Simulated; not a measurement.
Debugging a single point in a Gaussian basis of C2F3I, SMILES FC(F)=C(F)I (the Python package of the program (0.2.0)).

Run as a notebook:

In [1]:
```python
import warnings

import dft as az
import numpy as np
import pandas as pd
```

In [2]:
```python
GEOMETRY = '''
F     0.90460   -1.69000    0.34630
C    -0.10490   -0.69820    0.25500
F    -1.38500   -0.98280    0.66190
C     0.27920    0.52020   -0.23770
F     1.47850    0.72990   -0.65590
I    -1.13030    2.05690   -0.41570
'''
```

In [3]:
```python
warnings.simplefilter('ignore', az.DeckWarning)
```

In [4]:
```python
mol = az.Crystal.molecule()
for line in GEOMETRY.strip().splitlines():
    symbol, *xyz = line.split()
    mol = mol.atom(symbol, [float(v) for v in xyz])
```

In [5]:
```python
calc = (
    mol.calculation()
    .basis(gaussian='def2-SVP')  # atom-centred Gaussian functions
    .functional('CAM-B3LYP')  # exchange and correlation
    .spin('collinear', total=4)
    .forces()  # minus the gradient of the free energy
)
print(calc.to_yaml())
done = calc.run(threads=1)
rep = done.report
```
```text
crystal:
  periodic: [false, false, false]
  atoms:
    - { symbol: F, position_ang: [0.9046, -1.69, 0.3463] }
    - { symbol: C, position_ang: [-0.1049, -0.6982, 0.255] }
    - { symbol: F, position_ang: [-1.385, -0.9828, 0.6619] }
    - { symbol: C, position_ang: [0.2792, 0.5202, -0.2377] }
    - { symbol: F, position_ang: [1.4785, 0.7299, -0.6559] }
    - { symbol: I, position_ang: [-1.1303, 2.0569, -0.4157] }
basis:
  gaussian:
    orbitals: def2-SVP
hamiltonian:
  xc: cam_b3lyp
magnetization:
  spin_polarized: true
  initial_magnetization: 4.0
output:
  forces: true
```

In [6]:
```python
rep['converged'], rep['free_energy_ev']
```
Out [6]:
```text
(True, -18303.840780603718)
```

In [7]:
```python
sorted(key for key in rep if key.endswith('_ev'))
```
Out [7]:
```text
['free_energy_ev', 'reference_energy_ev']
```

In [8]:
```python
rep['mean_field']['state']['spin_squared']
```
Out [8]:
```text
6.009965693535275
```

In [9]:
```python
print('reference energy %16.6f eV' % rep['reference_energy_ev'])
print('total energy     %16.6f eV' % rep['free_energy_ev'])
print('occupied (up, down):', rep['n_occupied'], ' virtual:', rep['n_virtual'], ' frozen:', rep['n_frozen'])

symbols = [site.symbol for site in mol.cartesian_sites]
forces = np.array(rep['forces_ev_ang'])
print('largest force', round(float(np.linalg.norm(forces, axis=1).max()), 4), 'eV/A, rms', round(float(np.sqrt((forces ** 2).mean())), 4))
```
```text
reference energy    -18303.840781 eV
total energy        -18303.840781 eV
occupied (up, down): [34, 30]  virtual: [62, 66]  frozen: 0
largest force 9.4546 eV/A, rms 3.0079
```

In [10]:
```python
charges = rep['charge_distribution']
table = pd.DataFrame({'atom': symbols, 'mulliken': charges['mulliken_charges_e'], 'lowdin': charges['lowdin_charges_e']})
print(table.round(3).to_string())
print('dipole (e A):', np.round(charges['dipole_moment_e_ang'], 4) + 0.0)
```
```text
  atom  mulliken  lowdin
0    F    -0.216   0.035
1    C     0.370  -0.213
2    F    -0.181   0.089
3    C    -0.116  -0.573
4    F    -0.126   0.168
5    I     0.270   0.495
dipole (e A): [-0.2082  0.3705 -0.0765]
```

The session ran to its end, but the result can't be trusted. Why?

The fault: the spin state is higher than the ground state's. The change:

```diff
--- before
+++ after
@@
     .functional('CAM-B3LYP')  # exchange and correlation
-    .spin('collinear', total=4)
     .forces()  # minus the gradient of the free energy
```

The cells in order, each with its output:

(earlier cells as before)

In [5]:
```python
calc = (
    mol.calculation()
    .basis(gaussian='def2-SVP')  # atom-centred Gaussian functions
    .functional('CAM-B3LYP')  # exchange and correlation
    .forces()  # minus the gradient of the free energy
)
print(calc.to_yaml())
done = calc.run(threads=1)
rep = done.report
```
```text
crystal:
  periodic: [false, false, false]
  atoms:
    - { symbol: F, position_ang: [0.9046, -1.69, 0.3463] }
    - { symbol: C, position_ang: [-0.1049, -0.6982, 0.255] }
    - { symbol: F, position_ang: [-1.385, -0.9828, 0.6619] }
    - { symbol: C, position_ang: [0.2792, 0.5202, -0.2377] }
    - { symbol: F, position_ang: [1.4785, 0.7299, -0.6559] }
    - { symbol: I, position_ang: [-1.1303, 2.0569, -0.4157] }
basis:
  gaussian:
    orbitals: def2-SVP
hamiltonian:
  xc: cam_b3lyp
output:
  forces: true
```

In [6]:
```python
rep['converged'], rep['free_energy_ev']
```
Out [6]:
```text
(True, -18312.2631210536)
```

In [7]:
```python
sorted(key for key in rep if key.endswith('_ev'))
```
Out [7]:
```text
['free_energy_ev', 'reference_energy_ev']
```

In [8]:
```python
rep['mean_field']['state']['spin_squared']
```
Out [8]:
```text
-1.8474111129762605e-13
```

In [9]:
```python
print('reference energy %16.6f eV' % rep['reference_energy_ev'])
print('total energy     %16.6f eV' % rep['free_energy_ev'])
print('occupied (up, down):', rep['n_occupied'], ' virtual:', rep['n_virtual'], ' frozen:', rep['n_frozen'])

symbols = [site.symbol for site in mol.cartesian_sites]
forces = np.array(rep['forces_ev_ang'])
print('largest force', round(float(np.linalg.norm(forces, axis=1).max()), 4), 'eV/A, rms', round(float(np.sqrt((forces ** 2).mean())), 4))
```
```text
reference energy    -18312.263121 eV
total energy        -18312.263121 eV
occupied (up, down): [32, 32]  virtual: [64, 64]  frozen: 0
largest force 3.9098 eV/A, rms 1.5313
```

In [10]:
```python
charges = rep['charge_distribution']
table = pd.DataFrame({'atom': symbols, 'mulliken': charges['mulliken_charges_e'], 'lowdin': charges['lowdin_charges_e']})
print(table.round(3).to_string())
print('dipole (e A):', np.round(charges['dipole_moment_e_ang'], 4) + 0.0)
```
```text
  atom  mulliken  lowdin
0    F    -0.209   0.045
1    C     0.421  -0.171
2    F    -0.167   0.097
3    C    -0.034  -0.393
4    F    -0.110   0.175
5    I     0.099   0.246
dipole (e A): [-0.1529  0.2069 -0.0304]
```

Reading the output:
- Total energies depend on the basis set; only differences at equal settings carry meaning.
- The geometry is a force-field or estimated start, not a minimum of this method, and the basis set is short of its limit.
- def2 sets replace the cores of elements past krypton by effective core potentials.
- The Löwdin charges here are taken after orthogonalising the functions within each atom; they differ from plain Löwdin charges, and their signs can be unphysical.
- Hardware and time: 5.9 s on 1 thread of Arm Neoverse V2 (shared host), peak memory 0.34 GiB.

(Lines on the test bed's own set-up are left out of the output.)
